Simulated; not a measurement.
**AcAgS2 (NaFeO2 type): how the settings move a single-point run**

Aim: see which settings change the result for AcAgS2 (NaFeO2 type), by how much, and at what cost.

Method: reference: DFT PBE, scalar-relativistic, plane waves, PAW.

2 further runs of the same task are left out: 2 that didn't finish.

### Step 1. The system as given

Symmetry: R-3m, No. 166, trigonal system. The conventional cell has a = 4.410 Å, b = 4.410 Å, c = 17.704 Å, α = 90.00°, β = 90.00°, γ = 120.00°. Around Ag (site symmetry -3m) lie 6 S at 2.91 Å. Ac (site symmetry -3m) has 6 S at 2.98 Å as nearest neighbours. S (site symmetry 3m) has 3 Ag at 2.91 Å and 3 Ac at 2.98 Å as nearest neighbours.

Coordinates:

```
CELL_PARAMETERS angstrom
2.20515 1.27314 5.90129
-2.20515 1.27314 5.90129
0.00000 -2.54628 5.90129
ATOMIC_POSITIONS crystal
Ag 0.50000 0.50000 0.50000
Ac 0.00000 0.00000 0.00000
S 0.24571 0.24571 0.24571
S 0.75429 0.75429 0.75429
```

### Step 2. Baseline

File input.yaml:

```yaml
crystal:
  lattice:
    - [2.205145959, 1.273141613, 5.9012890959]
    - [-2.205145959, 1.273141613, 5.9012890959]
    - [0.0, -2.546283226, 5.9012890959]
  atoms:
    - { symbol: Ag, position: [0.5, 0.5, 0.5] }
    - { symbol: Ac, position: [0.0, 0.0, 0.0] }
    - { symbol: S, position: [0.2457065537, 0.2457065537, 0.2457065537] }
    - { symbol: S, position: [0.7542934463, 0.7542934463, 0.7542934463] }
basis:
  ecutwfc: 600
  ecutrho_ratio: 5
kpoints:
  mp_grid: { grid: [6, 6, 6] }
  band_path:
    path:
      - [[0.0, 0.0, 0.0], [0.5, 0.5, 0.5], [0.80230429, 0.19769571, 0.5]]
      - [[0.5, -0.19769571, 0.19769571], [0.5, 0.0, 0.0], [0.0, 0.0, 0.0], [0.34884786, -0.34884786, 0.0]]
      - [[0.65115214, 0.0, 0.34884786], [0.5, 0.0, 0.5], [0.0, 0.0, 0.0]]
    npoints: 14
hamiltonian:
  xc: pbe
scf:
  occupations: { method: gaussian, width: 0.05 }
  n_extra_bands: 18
output:
  forces: true
  stress: true
  eigenvalues: true
  populations: true
  hubbard: { sites: [{ species: Ac, l: f }] }
  dos: { projected: true, de: 0.02, nscf_kmesh: { grid: [9, 9, 9] } }
  bader: true
  write_density: true
  write_potential: true
  elf: true
  volumetric_format: npy
```

Started as:

```bash
$ dft run input.yaml --threads 2 --pin off --max-ram 3072MiB --backend cpu --events-out ev --progress --plain --runs-dir out
```

The main lines of its log:

```text
[...]
Basis set: ecut = 600 eV, 3329 PW (Γ), FFT grids on a1−a2, a2, −a2+a3, exchange–correlation on 80×120×80 points (8 copies of the dense FFT grid, shifted against one another)
[...]
k-points: 32 of 216
[...]
SCF iter   1: F=—  HF=-25438.047168 eV  |F-HF|=—  |Δ(HF+E_count)|=         —  Δρ=8.47e-2  dr2=2.05e1  ethr=3.10e-3  ⟨swp⟩=11.1  Hψ=8612  notcnv=0  defer=106
preconditioner: auto → Resta (q_TF=auto, 2.449 Å⁻¹)  ε∞=5.0  [insulator: Δε(μ)=0.633 eV  Ē_g=10.557 eV  σ=0.050 eV  W_gap=1.00  n_scr=28 (ndim 8)  ℏωp=21.1 eV  f_vac=0.000  D(μ)=0.00/eV (n_scr^D=0)  ε∞_Penn≈5.0]
SCF iter   2: F=—  HF=-25435.415307 eV  |F-HF|=—  |Δ(HF+E_count)|=    2.63e0  Δρ=3.68e-2  dr2=3.97e0  ethr=3.10e-3  ⟨swp⟩=3.1  Hψ=2398  notcnv=0  defer=431
[...]
SCF iter   8: F=—  HF=-25434.477511 eV  |F-HF|=—  |Δ(HF+E_count)|=   8.79e-6  Δρ=1.60e-5  dr2=3.83e-7  ethr=1.05e-8  ⟨swp⟩=2.0  Hψ=1528  notcnv=0  defer=409
SCF iter   9: F=-25434.477512 eV  HF=-25434.477512 eV  |F-HF|=9.46e-11  |Δ(HF+E_count)|=   1.85e-7  Δρ=3.73e-6  dr2=2.09e-8  ethr=1.92e-10  ⟨swp⟩=19.4  Hψ=12632  notcnv=0
[...]
SCF converged after 9 iterations
Free energy (F): -25434.477512 eV
[...]
E sigma→0 (E₀):  -25434.477512 eV
Fermi energy:    10.855316 eV
[...]
  P = ⅓ Tr σ = -0.0163 GPa (-0.163 kbar)
[...]
```

Wall time 47 s (2 threads of Arm Neoverse V1, shared host); peak memory 0.83 GiB.

### Step 3. Variant: mp_grid.grid [5, 5, 5]

File input.yaml:

```yaml
crystal:
  lattice:
    - [2.205145958973, 1.273141613016, 5.9012890959]
    - [-2.205145958973, 1.273141613016, 5.9012890959]
    - [0.0, -2.546283226031, 5.9012890959]
  atoms:
    - { symbol: Ag, position: [0.5, 0.5, 0.5] }
    - { symbol: Ac, position: [0.0, 0.0, 0.0] }
    - { symbol: S, position: [0.2457065537, 0.2457065537, 0.2457065537] }
    - { symbol: S, position: [0.7542934463, 0.7542934463, 0.7542934463] }
basis:
  ecutwfc: 600
  ecutrho_ratio: 5
kpoints:
  mp_grid: { grid: [5, 5, 5] }
hamiltonian:
  xc: pbe
scf:
  occupations: { method: gaussian, width: 0.05 }
output:
  forces: true
  stress: true
```

Started as:

```bash
$ dft run input.yaml --threads 2 --pin off --max-ram 3072MiB --backend cpu --events-out ev --progress --plain --runs-dir out
```

Output, cut to the lines that bear on the results:

```text
Warning: RAYON_NUM_THREADS=2 ignored (pool sized by the plan → 2); use --threads N
[...]
Pseudopotentials: kind: paw
Pseudopotential: Ag, paw, valence charge 19, recommended cutoff 420 eV (normal), Ag.paw
Pseudopotential: Ac, paw, valence charge 21, recommended cutoff 590 eV (normal), Ac.paw
Pseudopotential: S, paw, valence charge 6, recommended cutoff 420 eV (normal), S.paw
Functional definition: PBE
[...]
Crystal: 4 atoms, lattice volume = 99.406 Å³
Basis set: ecut = 600 eV, 3329 PW (Γ), FFT grids on a1−a3, a2−a3, a3, exchange–correlation on 80×80×120 points (8 copies of the dense FFT grid, shifted against one another)
Bands: 30, of which v1, the nominal top of the filled ones, is band 26 counted from 1 (25 counted from 0)
Symmetry: 12 space group operations
Space group: R-3m (ITA 166), of the structure as read, at distance tolerance 4.6e-5 Å
k-points: 19 of 125
[...]
SCF iter   1: F=—  HF=-25438.032014 eV  |F-HF|=—  |Δ(HF+E_count)|=         —  Δρ=8.23e-2  dr2=1.93e1  ethr=3.10e-3  ⟨swp⟩=14.6  Hψ=3604  notcnv=0
[...]
SCF iter   9: F=-25434.474200 eV  HF=-25434.474200 eV  |F-HF|=1.06e-8  |Δ(HF+E_count)|=   1.10e-7  Δρ=4.03e-6  dr2=2.03e-8  ethr=1.92e-10  ⟨swp⟩=5.2  Hψ=2342  notcnv=0
[...]
SCF converged after 9 iterations
Free energy (F): -25434.474200 eV
[...]
E sigma→0 (E₀):  -25434.474200 eV
Fermi energy:    10.870579 eV
[...]
--- Forces (eV/Å), atoms counted from 1 ---
  atom   1  Ag     0.00000000    -0.00000000    -0.00000000
  atom   2  Ac     0.00000000     0.00000000     0.00000000
  atom   3  S     -0.00000000    -0.00000000    -0.00525140
  atom   4  S      0.00000000     0.00000000     0.00525140
[...]
--- Stress (GPa, compression-positive) ---
       -0.006239       0.000000      -0.000000
        0.000000      -0.006239       0.000000
       -0.000000       0.000000      -0.004444
  P = ⅓ Tr σ = -0.0056 GPa (-0.056 kbar)
```

Run time: 5.4 s. Hardware: 2 threads of Arm Neoverse V1, shared host; peak memory 0.59 GiB.

Changing the k-point mesh moves the energy by +0.8 meV/atom, and the gap on the mesh goes from 1.86 to 1.84 eV. The energy is not variational in the mesh, so the sign tells nothing. A gap read on a mesh depends on which points the mesh holds, and a coarse mesh shifts the density too.

### Step 4. Variant: xc r2scan, hubbard.sites [{species: Ac, l: f, u_eff: 2.0}], hubbard.double_counting fll

File input.yaml:

```yaml
crystal:
  lattice:
    - [2.205145958973, 1.273141613016, 5.9012890959]
    - [-2.205145958973, 1.273141613016, 5.9012890959]
    - [0.0, -2.546283226031, 5.9012890959]
  atoms:
    - { symbol: Ag, position: [0.5, 0.5, 0.5] }
    - { symbol: Ac, position: [0.0, 0.0, 0.0] }
    - { symbol: S, position: [0.2457065537, 0.2457065537, 0.2457065537] }
    - { symbol: S, position: [0.7542934463, 0.7542934463, 0.7542934463] }
basis:
  ecutwfc: 600
  ecutrho_ratio: 5
kpoints:
  mp_grid: { grid: [6, 6, 6] }
hamiltonian:
  xc: r2scan
  hubbard: { sites: [{ species: Ac, l: f, u_eff: 2.0 }], double_counting: fll }
scf:
  occupations: { method: gaussian, width: 0.05 }
output:
  forces: true
  stress: true
```

Started as:

```bash
$ dft run input.yaml --threads 2 --pin off --max-ram 3072MiB --backend cpu --events-out ev --progress --plain --runs-dir out
```

Output, cut to the lines that bear on the results:

```text
Warning: RAYON_NUM_THREADS=2 ignored (pool sized by the plan → 2); use --threads N
[...]
Ag: projections on atomic orbitals take those of the free atom [Ar 3d10] 4s2 4p6 4d10 5s1, of charge +0.00 (hamiltonian.pseudopotentials.projection_atoms); the dataset's partial waves leave at most 1.2e-5 of an orbital's norm unspanned inside its sphere
Ac: projections on atomic orbitals take those of the free atom [Xe 4f14] 5d10 5f0 6s2 6p6 6d1 7s2, of charge +0.00 (hamiltonian.pseudopotentials.projection_atoms); the dataset's partial waves leave at most 8.6e-6 of an orbital's norm unspanned inside its sphere
S: projections on atomic orbitals take those of the free atom [Ne] 3s2 3p4, of charge +0.00 (hamiltonian.pseudopotentials.projection_atoms); the dataset's partial waves leave at most 1.6e-7 of an orbital's norm unspanned inside its sphere
[...]
[... 1 set-up line as earlier in the session ...]
[...]
k-points: 32 of 216
[...]
SCF iter   1: F=—  HF=-25466.160192 eV  |F-HF|=—  |Δ(HF+E_count)|=         —  Δρ=6.20e-2  dr2=1.07e1  dr2_τ=1.59e-1  ethr=3.10e-3  ⟨swp⟩=13.7  Hψ=5807  notcnv=0
[...]
SCF iter   8: F=-25463.928249 eV  HF=-25463.928249 eV  |F-HF|=1.65e-8  |Δ(HF+E_count)|=   6.96e-7  Δρ=6.28e-6  dr2=4.68e-8  dr2_τ=2.05e-9  ethr=1.92e-10  ⟨swp⟩=6.0  Hψ=4383  notcnv=0
[...]
SCF converged after 8 iterations
Free energy (F): -25463.928249 eV
[...]
E sigma→0 (E₀):  -25463.928249 eV
Fermi energy:    11.016988 eV
[...]
--- Forces (eV/Å), atoms counted from 1 ---
  atom   1  Ag     0.00000000     0.00000000     0.00000000
  atom   2  Ac     0.00000000     0.00000000    -0.00000000
  atom   3  S     -0.00000000    -0.00000000    -0.17214952
  atom   4  S      0.00000000     0.00000000     0.17214952
[...]
--- Stress (GPa, compression-positive) ---
        0.753062       0.000000      -0.000000
        0.000000       0.753062       0.000000
       -0.000000       0.000000       0.834482
  P = ⅓ Tr σ = 0.7802 GPa (7.802 kbar)
Occupation matrices written to <dir>
```

It took 14 s on 2 threads of Arm Neoverse V1, shared host; peak memory 1.2 GiB.

After a change of functional the difference of the totals has no physical meaning; the pressure goes from 0.0 to 0.8 GPa, the gap on the mesh goes from 1.86 to 2.39 eV and the largest force goes from 0.01 to 0.17 eV/Å. The Hubbard U changed too.

### Step 5. Changing settings: scf.algorithm direct_min, accuracy low

File input.yaml:

```yaml
crystal:
  lattice:
    - [2.205145958973, 1.273141613016, 5.9012890959]
    - [-2.205145958973, 1.273141613016, 5.9012890959]
    - [0.0, -2.546283226031, 5.9012890959]
  atoms:
    - { symbol: Ag, position: [0.5, 0.5, 0.5] }
    - { symbol: Ac, position: [0.0, 0.0, 0.0] }
    - { symbol: S, position: [0.2457065537, 0.2457065537, 0.2457065537] }
    - { symbol: S, position: [0.7542934463, 0.7542934463, 0.7542934463] }
basis:
  ecutwfc: 600
  ecutrho_ratio: 5
kpoints:
  mp_grid: { grid: [6, 6, 6] }
hamiltonian:
  xc: pbe
scf:
  occupations: { method: gaussian, width: 0.05 }
  algorithm: direct_min
output:
  forces: true
  stress: true
  write_density: true
  write_potential: true
  elf: true
  volumetric_format: npy
accuracy: low
```

Started as:

```bash
$ dft run input.yaml --threads 2 --pin off --max-ram 3072MiB --backend cpu --events-out ev --progress --plain --runs-dir out
```

Output, cut to the lines that bear on the results:

```text
Warning: RAYON_NUM_THREADS=2 ignored (pool sized by the plan → 2); use --threads N
[...]
[... 5 set-up lines as earlier in the session ...]
[...]
Crystal: 4 atoms, lattice volume = 99.406 Å³
Basis set: ecut = 600 eV, 3329 PW (Γ), FFT grids on a1−a2, a2, −a2+a3, exchange–correlation on 80×120×80 points (8 copies of the dense FFT grid, shifted against one another)
Bands: 32, of which v1, the nominal top of the filled ones, is band 26 counted from 1 (25 counted from 0)
[... 2 set-up lines as earlier in the session ...]
k-points: 32 of 216
[...]
SCF converged after 7 iterations
Stability not checked: this state was not tested for a lower state beside it, because a direct minimisation reached the state, and no test of it is asked (direct_minimisation; see scf.lower_state_search)
Free energy (F): -25434.477512 eV
[...]
E sigma→0 (E₀):  -25434.477512 eV
Fermi energy:    10.855309 eV
[...]
--- Forces (eV/Å), atoms counted from 1 ---
  atom   1  Ag     0.00000000     0.00000000     0.00000000
  atom   2  Ac     0.00000000     0.00000000     0.00000000
  atom   3  S     -0.00000000    -0.00000000    -0.00868182
  atom   4  S      0.00000000     0.00000000     0.00868182
[...]
--- Stress (GPa, compression-positive) ---
       -0.027486       0.000000      -0.000000
        0.000000      -0.027486       0.000000
       -0.000000       0.000000       0.006344
  P = ⅓ Tr σ = -0.0162 GPa (-0.162 kbar)
--- Band table (eV; the first three rows and the last of 32) ---
[...]
```

Run time: 30 s. Hardware: 2 threads of Arm Neoverse V1, shared host; peak memory 0.81 GiB.

The changed input (solver and accuracy level) leaves the energy the same to the digits printed.

### Step 6. Side by side

```tsv
run	ending	energy change	pressure (GPa)	gap (eV)	force (eV/Å)	cycles	time
reference	converged	0	0.0	1.86	0.01	9	47 s
1: mp_grid.grid [5, 5, 5]	converged	+0.8 meV/atom	0.0	1.84	0.01	9	5.4 s
2: xc r2scan, hubbard.sites [{species: Ac, l: f, u_eff: 2.0}], hubbard.double_counting fll	converged	not comparable	0.8	2.39	0.17	8	14 s
3: scf.algorithm direct_min, accuracy low	converged	0.0 meV/atom	0.0	1.86	0.01	7	30 s
```

Times don't compare one to one where runs were asked for different outputs or read a saved state (see the inputs); cycles may leave out searches for a lower state.

Residual by cycle in the longest SCF loop of each run; runs are numbered as in the table. The quantity is the density residual dr2, in eV.

```tsv
cycle	reference	run 1	run 2	run 3
1	20.5	19.3	10.7	18.8
2	3.97	4.08	1.4	20
3	0.593	0.559	0.305	0.0192
4	0.015	0.02	0.0168	4.6e-5
5	8.1e-4	0.00107	7.6e-4	3.7e-6
6	1.0e-4	8.3e-5	4.8e-5	5.5e-7
7	5.5e-6	3.5e-6	9.5e-7	2.7e-8
8	3.8e-7	3.3e-7	4.7e-8	-
9	2.1e-8	2.0e-8	-	-
```

What this shows: Of the converged runs whose energies compare with the reference's, «mp_grid.grid [5, 5, 5]» moves the energy most (+0.8 meV/atom) and «scf.algorithm direct_min, accuracy low» least (0.0 meV/atom). A changed U is a change of model: its shifts are not errors of convergence. The gap of the reference lacks spin-orbit coupling, though the cell holds Ac.
